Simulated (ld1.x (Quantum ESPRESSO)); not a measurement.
# A TM potential for Hf, from input to tests

Aim: build the potential from the settings below, then test how well it stands in for the atom: other configurations, scattering, ghost states and the plane-wave cutoff that it needs.

Method: ld1.x (Quantum ESPRESSO) 7.5, PW91, fully relativistic.

### Step 1. The design

The settings as typed:

```json
{
  "element": "hafnium (Hf, Z = 72)",
  "type": "norm-conserving Troullier–Martins (Kleinman–Bylander form)",
  "frozen core": "[Kr] 4d10 4f14 5s2",
  "valence charge": "10",
  "reference configuration": "5p6 5d3 6s1 6p0",
  "partial waves": "6s (bound): rc 2.35 bohr; 5p (bound): rc 1.70 bohr; 5d (bound): rc 2.10 bohr",
  "local potential": "the d channel",
  "core correction": "a·sin(br)/r model core inside 0.80 bohr"
}
```

An earlier all-electron run gives the scale for the radii.

All-electron outer shells of the reference configuration (PW91, scalar-relativistic, ld1.x):

| shell | level (eV) | outermost node (bohr) | outermost maximum (bohr) |
| --- | --- | --- | --- |
| 5s | -65.68 | 0.55 | 1.01 |
| 5p | -34.34 | 0.60 | 1.16 |
| 4f | -15.51 | – | 0.45 |
| 6s | -4.78 | 1.37 | 2.96 |
| 5d | -2.03 | 0.67 | 1.73 |
| 6p | -1.31 | 1.67 | 4.20 |

### Step 2. Generation

The input, Hf.in:

```
 &input
   title='Hf', zed=72., rel=2, dft='PW91', iswitch=3,
   config='[Xe] 4f14 5d3 6s1 6p0', rel_dist='average',
   nld=5, rlderiv=2.55, eminld=-5.0, emaxld=5.0, deld=0.02
 /
 &inputp
   pseudotype=2, tm=.true., lloc=2,
   nlcc=.true., rcore=0.80,
   file_pseudopw='Hf.UPF', file_wfcaegen='ae.wfc', file_wfcncgen='nc.wfc', file_beta='beta', file_chi='chi'
 /
3
6S  1  0   1.00   0.00  2.35  2.35  0.0
5P  2  1   6.00   0.00  1.70  1.70  0.0
5D  3  2   3.00   0.00  2.10  2.10  0.0
 &test
   configts(1)='5p6 5d3 6s1 6p0'
 /
```

Started as:

```console
$ ld1.x < Hf.in > Hf.out
```

The output, Hf.out (without the banner and most projector matrices):

```text
     Program LD1 v.7.5
     --------------------------- All-electron run ----------------------------

     Hf
     dirac relativistic calculation

     atomic number is 72.00
     dft =PW91   lsd =0 sic =0 latt =0  beta=0.20 tr2=1.0E-14
     Exchange-correlation= PW91
                           (   1   4   2   2   0   0   0)
     mesh =1271 r(mesh) =  99.31870 a.u. xmin = -7.00 dx = 0.01250
     1 Ry =  13.60569312 eV, c = 137.03599908

     n l j   nl                  e(Ry)          e(Ha)          e(eV)
     Spin orbit split results
     1 0 0.5 1S 1( 2.00)     -4792.5232     -2396.2616    -65205.6003
     2 0 0.5 2S 1( 2.00)      -818.9957      -409.4978    -11143.0038
     2 1 0.5 2P 1( 2.00)      -782.1696      -391.0848    -10641.9593
     2 1 1.5 2P 1( 4.00)      -694.5367      -347.2684     -9449.6534
     3 0 0.5 3S 1( 2.00)      -186.5208       -93.2604     -2537.7445
     3 1 0.5 3P 1( 2.00)      -170.2034       -85.1017     -2315.7357
     3 1 1.5 3P 1( 4.00)      -151.4241       -75.7120     -2060.2293
     4 0 0.5 4S 1( 2.00)       -37.4933       -18.7467      -510.1224
     4 1 0.5 4P 1( 2.00)       -30.8100       -15.4050      -419.1908
     4 1 1.5 4P 1( 4.00)       -26.5105       -13.2552      -360.6935
     3 2 1.5 3D 1( 4.00)      -123.8187       -61.9093     -1684.6389
     3 2 2.5 3D 1( 6.00)      -119.7234       -59.8617     -1628.9204
     5 0 0.5 5S 1( 2.00)        -4.8164        -2.4082       -65.5302
     5 1 0.5 5P 1( 2.00)        -2.9312        -1.4656       -39.8808
     5 1 1.5 5P 1( 4.00)        -2.3639        -1.1820       -32.1628
     4 2 1.5 4D 1( 4.00)       -15.5312        -7.7656      -211.3129
     4 2 2.5 4D 1( 6.00)       -14.7439        -7.3720      -200.6013
     4 3 2.5 4F 1( 6.00)        -1.2084        -0.6042       -16.4408
     4 3 3.5 4F 1( 8.00)        -1.0802        -0.5401       -14.6967
     5 2 1.5 5D 1( 1.20)        -0.1680        -0.0840        -2.2859
     5 2 2.5 5D 1( 1.80)        -0.1386        -0.0693        -1.8863
     6 0 0.5 6S 1( 1.00)        -0.3518        -0.1759        -4.7867
     6 1 0.5 6P 1( 0.00)        -0.1145        -0.0573        -1.5581
     6 1 1.5 6P 1( 0.00)        -0.0903        -0.0451        -1.2283
     Averaged results
     1 0     1S 1( 2.00)     -4792.5232     -2396.2616    -65205.6003
     2 0     2S 1( 2.00)      -818.9957      -409.4978    -11143.0038
     2 1     2P 1( 6.00)      -723.7477      -361.8738     -9847.0887
     3 0     3S 1( 2.00)      -186.5208       -93.2604     -2537.7445
     3 1     3P 1( 6.00)      -157.6839       -78.8419     -2145.3981
     4 0     4S 1( 2.00)       -37.4933       -18.7467      -510.1224
     4 1     4P 1( 6.00)       -27.9436       -13.9718      -380.1926
     3 2     3D 1(10.00)      -121.3615       -60.6808     -1651.2078
     5 0     5S 1( 2.00)        -4.8164        -2.4082       -65.5302
     5 1     5P 1( 6.00)        -2.5530        -1.2765       -34.7355
     4 2     4D 1(10.00)       -15.0588        -7.5294      -204.8860
     4 3     4F 1(14.00)        -1.1351        -0.5676       -15.4442
     5 2     5D 1( 3.00)        -0.1504        -0.0752        -2.0461
     6 0     6S 1( 1.00)        -0.3518        -0.1759        -4.7867
     6 1     6P 1( 0.00)        -0.0984        -0.0492        -1.3383

     final scf error:  8.4E-15 reached in  29 iterations

     Etot =  -30198.336924 Ry,  -15099.168462 Ha, -410869.305009 eV

     Ekin =   33787.118043 Ry,   16893.559021 Ha,  459697.159602 eV
     Encl =  -75219.008447 Ry,  -37609.504223 Ha,-1023406.745945 eV
     Eh   =   11856.249232 Ry,    5928.124616 Ha,  161312.488635 eV
     Exc  =    -622.695751 Ry,    -311.347876 Ha,   -8472.207301 eV

     normalization and overlap integrals

     s(1S/1S) =  1.000000  <r> =   0.0190  <r2> =    0.0005  r(max) =   0.0120
     s(2S/2S) =  1.000000  <r> =   0.0798  <r2> =    0.0076  r(max) =   0.0679
     s(2P/2P) =  1.000000  <r> =   0.0661  <r2> =    0.0054  r(max) =   0.0516
     s(2P/2P) =  1.000000  <r> =   0.0738  <r2> =    0.0066  r(max) =   0.0577
     s(3S/3S) =  1.000000  <r> =   0.2082  <r2> =    0.0497  r(max) =   0.1917
     s(3P/3P) =  1.000000  <r> =   0.1981  <r2> =    0.0457  r(max) =   0.1801
     s(3P/3P) =  1.000000  <r> =   0.2124  <r2> =    0.0524  r(max) =   0.1941
     s(4S/4S) =  1.000000  <r> =   0.4681  <r2> =    0.2476  r(max) =   0.4375
     s(4P/4P) =  1.000000  <r> =   0.4745  <r2> =    0.2566  r(max) =   0.4375
     s(4P/4P) =  1.000000  <r> =   0.5074  <r2> =    0.2932  r(max) =   0.4657
     s(3D/3D) =  1.000000  <r> =   0.1863  <r2> =    0.0408  r(max) =   0.1531
     s(3D/3D) =  1.000000  <r> =   0.1908  <r2> =    0.0426  r(max) =   0.1570
     s(5S/5S) =  1.000000  <r> =   1.1373  <r2> =    1.4571  r(max) =   1.0109
     s(5P/5P) =  1.000000  <r> =   1.2707  <r2> =    1.8378  r(max) =   1.1033
     s(5P/5P) =  1.000000  <r> =   1.3836  <r2> =    2.1829  r(max) =   1.1893
     s(4D/4D) =  1.000000  <r> =   0.5285  <r2> =    0.3243  r(max) =   0.4657
     s(4D/4D) =  1.000000  <r> =   0.5400  <r2> =    0.3385  r(max) =   0.4775
     s(4F/4F) =  1.000000  <r> =   0.6715  <r2> =    0.5853  r(max) =   0.4542
     s(4F/4F) =  1.000000  <r> =   0.6846  <r2> =    0.6113  r(max) =   0.4599
     s(5D/5D) =  1.000000  <r> =   2.5998  <r2> =    8.6606  r(max) =   1.6876
     s(5D/5D) =  1.000000  <r> =   2.7754  <r2> =    9.9672  r(max) =   1.7742
     s(6S/6S) =  1.000000  <r> =   3.5340  <r2> =   14.3104  r(max) =   2.9619
     s(6P/6P) =  1.000000  <r> =   5.0765  <r2> =   30.2953  r(max) =   3.9485
     s(6P/6P) =  1.000000  <r> =   5.6412  <r2> =   37.3018  r(max) =   4.3638

     ------------------------ End of All-electron run ------------------------

     --------------------- Generating NC pseudopotential ---------------------

      Generating local pot.: lloc=2, j= 1.50, matching radius rcloc =   2.1000

      Generating local pot.: lloc=2, j= 2.50, matching radius rcloc =   2.1000

      Computing core charge for nlcc:

       r > 0.81 : true rho core
       r < 0.81 : rho core = a sin(br)/r    a=  50.65  b=   3.18

      Integrated core pseudo-charge :  20.39

     Fully relativistic calculation: |psi|^2

     Wfc 6S LC norm =  0.99996308 SC norm =  0.00003447 missing  0.00000246

     Wfc 5P LC norm =  0.99970470 SC norm =  0.00029521 missing  0.00000009

     Wfc 5P LC norm =  0.99974925 SC norm =  0.00025025 missing  0.00000050

      Wfc   6S  rcut= 2.336  Using Troullier-Martins method

      Wfc   5P  rcut= 1.688  Using Troullier-Martins method

      Wfc   5P  rcut= 1.688  Using Troullier-Martins method

     ------------------- End of pseudopotential generation -------------------

     [... the all-electron block is printed once more ...]


     Computing logarithmic derivative in   2.56537
     Computing logarithmic derivative in   2.56537
     Computing the partial wave expansion
     R is outside the sphere for l=    0 j= 0.50
     R is outside the sphere for l=    1 j= 0.50
     R is outside the sphere for l=    1 j= 1.50
       no projector for channel:   2
       no projector for channel:   2

     ---------------------- Testing the pseudopotential ----------------------

     Hf
     dirac relativistic calculation

     atomic number is 72.00   valence charge is 10.00
     dft =PW91   lsd =0 sic =0 latt =0  beta=0.20 tr2=1.0E-14
     mesh =1271 r(mesh) =  99.31870 xmin = -7.00 dx = 0.01250

     n l  j  nl             e AE (Ry)       e PS (Ry)    De AE-PS (Ry)
     2 1 0.5 5P   1( 2.00)       -2.93119       -2.93119        0.00000
     2 1 1.5 5P   1( 4.00)       -2.36392       -2.36394        0.00002
     3 2 1.5 5D   1( 1.20)       -0.16801       -0.14979       -0.01822  !
     3 2 2.5 5D   1( 1.80)       -0.13864       -0.14979        0.01115  !
     1 0 0.5 6S   1( 1.00)       -0.35182       -0.35182       -0.00000
     3 1 0.5 6P   1( 0.00)       -0.11452       -0.11846        0.00394
     3 1 1.5 6P   1( 0.00)       -0.09028       -0.08818       -0.00210

     eps = 4.4E-15  iter = 14

     Etot =  -30198.336924 Ry,  -15099.168462 Ha, -410869.305009 eV
     Etotps =  -114.733734 Ry,     -57.366867 Ha,   -1561.031973 eV

     Ekin =      25.348274 Ry,      12.674137 Ha,     344.880834 eV
     Encl =    -124.311221 Ry,     -62.155611 Ha,   -1691.340328 eV
     Ehrt =      48.761413 Ry,      24.380706 Ha,     663.432815 eV
     Ecxc =     -64.259884 Ry,     -32.129942 Ha,    -874.300259 eV
     (Ecc =     -51.269892 Ry,     -25.634946 Ha,    -697.562412 eV)
     Epseu=      -0.272315 Ry,      -0.136158 Ha,      -3.705035 eV

     ---------------------- End of pseudopotential test ----------------------
```

It took 2.6 s on 1 thread, shared host. (Generation and the later configuration tests together.)

(Continued in part 2 of 2.)
